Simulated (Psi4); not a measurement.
# HF/STO-3G run of SnH4S (Sn(SH)H3)

Aim: the energy change on altering one bond length of SnH4S (Sn(SH)H3) at HF/STO-3G, from 2 runs. 

The results are computed with Psi4 1.11.

3 further runs of the same task are left out: 3 set aside as unsound or not needed.

### 1 The system as given

SnH4S has 6 atoms, charge 0, and is taken as a singlet. SMILES: `[H][Sn]([H])([H])[SH]`. Geometry: a GFN2-xTB relaxation, a rough one for these elements and not checked as a minimum.

Bond lengths: Sn1–S2 2.389 Å, S2–H3 1.324 Å, Sn1–H4 1.663 Å, Sn1–H5 1.673 Å, Sn1–H6 1.676 Å. Angles: Sn1–S2–H3 95.6°, S2–Sn1–H4 106.7°, S2–Sn1–H5 110.6°, S2–Sn1–H6 110.3°, H4–Sn1–H5 110.1°, H4–Sn1–H6 110.0°, H5–Sn1–H6 109.1°.

### 2 Energy and gradient at HF/STO-3G

The input, job.in:

```
memory 1600 MB

molecule mol {
  Sn     0.37854994    -0.02369717    -1.03477623
  S      0.47929124     0.01632723     3.47847557
  H     -2.00201365     0.12372037     3.77584287
  H      3.36673606    -0.02573807    -2.00721040
  H     -1.12172253     2.53331015    -2.13514486
  H     -1.10084106    -2.62392252    -2.07716806
  units au
  symmetry c1
}

set {
  basis         STO-3G
  reference     rhf
  puream        true
  e_convergence 1e-09
  d_convergence 1e-08
  scf_type      pk
}

gradient("scf")
print_variables()
```

Run with:

```bash
$ psi4 job.in job.out -n 1
```

job.out (excerpt; [...] marks lines left out):

```text
[...]
  Running in c1 symmetry.
[...]
  Nuclear repulsion =  249.051686760712158
[...]
  Multiplicity = 1
[...]
  Nalpha       = 35
  Nbeta        = 35
[...]
    Number of basis functions: 40
[...]
   @RHF iter   1: -6358.64148100977945   -3.41271e+00   1.10626e-02 DIIS/ADIIS
[...]
   @RHF iter   8: -6358.82824536750377   -1.81899e-12   4.53481e-09 DIIS
[...]
    Orbital Energies [Eh]
    ---------------------
    Doubly Occupied:
       1A   -1029.901217     2A   -153.532930     3A   -145.362606
       4A   -145.362384     5A   -145.362379     6A    -90.683569
       7A    -29.608094     8A    -26.590637     9A    -26.589905
      10A    -26.589863    11A    -18.192527    12A    -18.192491
      13A    -18.192396    14A    -18.191387    15A    -18.191361
      16A     -8.596243    17A     -6.228196    18A     -6.226235
      19A     -6.223039    20A     -4.815325    21A     -3.569727
      22A     -3.566441    23A     -3.566129    24A     -0.908418
      25A     -0.895888    26A     -0.895323    27A     -0.886935
      28A     -0.886671    29A     -0.845070    30A     -0.563907
      31A     -0.444613    32A     -0.397423    33A     -0.385625
      34A     -0.305227    35A     -0.254192
[...]
  @RHF Final Energy: -6358.82824536750377
   => Energetics <=
    Nuclear Repulsion Energy =            249.0516867607121583
    One-Electron Energy =               -9293.7511164466632181
    Two-Electron Energy =                2685.8711843184464669
    Total Energy =                      -6358.8282453675037686
[...]
 Multipole Moments:
 ------------------------------------------------------------------------------------
     Multipole            Electronic (a.u.)      Nuclear  (a.u.)        Total (a.u.)
 ------------------------------------------------------------------------------------
 L = 1.  Multiply by 2.5417464519 to convert [e a0] to [Debye]
 Dipole X            :          0.8521924           -1.1329789           -0.2807865
 Dipole Y            :         -0.1087652            0.1217664            0.0130012
 Dipole Z            :         -8.7632839            8.3519459           -0.4113380
 Magnitude           :                                                    0.4982058
[...]
  -Total Gradient:
     Atom            X                  Y                   Z
    ------   -----------------  -----------------  -----------------
       1        0.001768345759     0.001150649643     0.008578763688
       2       -0.003203031183     0.000022787429     0.007273483572
       3        0.003745443527    -0.000097853137     0.000108640083
       4        0.011841806635    -0.000042015862    -0.003808319972
       5       -0.006944556080     0.012153859137    -0.006179399188
       6       -0.007208008661    -0.013187427220    -0.005973168431
[...]
```

It took 2.3 s on 1 thread of Intel Xeon 6975P-C (Granite Rapids), shared host; peak memory 0.2 GiB.

### 3 The distorted shape at the same level

The input, h4ssn.dat:

```
memory 1600 MB

molecule system {
  0 1
  Sn     1.153023    -1.636291     0.151176
  S      1.206333    -1.615111     2.539486
  H     -0.106717    -1.558281     2.696846
  H      2.734303    -1.637371    -0.363414
  H     -0.593590     1.340570    -1.129870
  H      0.370163    -3.012271    -0.400434
  symmetry c1
}

set basis STO-3G
set puream true
set e_convergence 1e-09
set d_convergence 1e-08
set scf_type pk

energy_value, wavefunction = gradient('hf', return_wfn=True)
oeprop(wavefunction, 'LOWDIN_CHARGES', 'MAYER_INDICES', 'DIPOLE')
```

Run with:

```bash
$ psi4 -n 1 h4ssn.dat h4ssn.out
```

h4ssn.out (excerpt; [...] marks lines left out):

```text
[...]
  Running in c1 symmetry.
[...]
  Nuclear repulsion =  239.389979337276316
[...]
  Multiplicity = 1
[...]
  Nalpha       = 35
  Nbeta        = 35
[...]
    Number of basis functions: 40
[...]
   @RHF iter   1: -6358.02058733801459   -3.06015e+00   1.14145e-02 ADIIS/DIIS
[...]
   @RHF iter  13: -6358.51343318097497    9.09495e-13   4.18016e-09 DIIS
[...]
  @RHF Final Energy: -6358.51343318097497
   => Energetics <=
    Nuclear Repulsion Energy =            239.3899793372763156
    One-Electron Energy =               -9273.6754878273241047
    Two-Electron Energy =                2675.7720753090729886
    Total Energy =                      -6358.5134331809749710
[...]
  -Total Gradient:
     Atom            X                  Y                   Z
    ------   -----------------  -----------------  -----------------
       1        0.013800270693    -0.020835274474     0.011879585632
       2       -0.002397307035    -0.001956830903     0.012877022925
       3        0.004112940113     0.000905063514    -0.001021098879
       4        0.011892667592    -0.001004063377    -0.002791686339
       5       -0.021728868827     0.037207390607    -0.016227240188
       6       -0.005679702537    -0.014316285392    -0.004716583943
[...]
 Multipole Moments:
 ------------------------------------------------------------------------------------
     Multipole            Electronic (a.u.)      Nuclear  (a.u.)        Total (a.u.)
 ------------------------------------------------------------------------------------
 L = 1.  Multiply by 2.5417464519 to convert [e a0] to [Debye]
 Dipole X            :          2.2314250           -2.1186637            0.1127612
 Dipole Y            :         -2.5086841            1.8017304           -0.7069537
 Dipole Z            :         -7.5958837            7.6289996            0.0331159
 Magnitude           :                                                    0.7166556
[...]
```

It took 2.4 s on 1 thread of Intel Xeon 6975P-C (Granite Rapids), shared host; peak memory 0.2 GiB.

### 4 Outcome

At HF/STO-3G:

| quantity | value |
| --- | --- |
| first shape: total energy | -6358.82825 Eh |
| first shape: dipole moment | 1.27 D |
| first shape: HOMO energy | -6.92 eV |
| first shape: LUMO energy | 9.62 eV |
| first shape: HOMO–LUMO gap | 16.53 eV |
| first shape: largest force on an atom | 0.832 eV/Å |
| distorted shape: total energy | -6358.51343 Eh |
| distorted shape: dipole moment | 1.82 D |
| distorted shape: HOMO energy | -3.61 eV |
| distorted shape: LUMO energy | 1.90 eV |
| distorted shape: HOMO–LUMO gap | 5.51 eV |
| distorted shape: largest force on an atom | 2.368 eV/Å |
| energy change with the Sn1–H5 bond stretched from 1.673 to 3.681 Å | 8.566 eV |

In words: One bond (distorted shape) is far stretched, which a spin-restricted single reference describes badly; a broken-symmetry solution may lie lower. With the Sn1–H5 bond stretched from 1.673 to 3.681 Å the energy rises by 8.57 eV (198 kcal/mol). The first shape isn't relaxed at this level, so the change isn't measured from a minimum. A restricted reference can't describe the breaking bond well at this length. The minimal basis adds a large error of its own. The largest force (first shape) is 0.83 eV/Å: the shape isn't a stationary point for this species at this level. Relativity is left out (first shape) although the molecule holds a heavy atom. Relativity is left out (distorted shape) although the molecule holds a heavy atom.
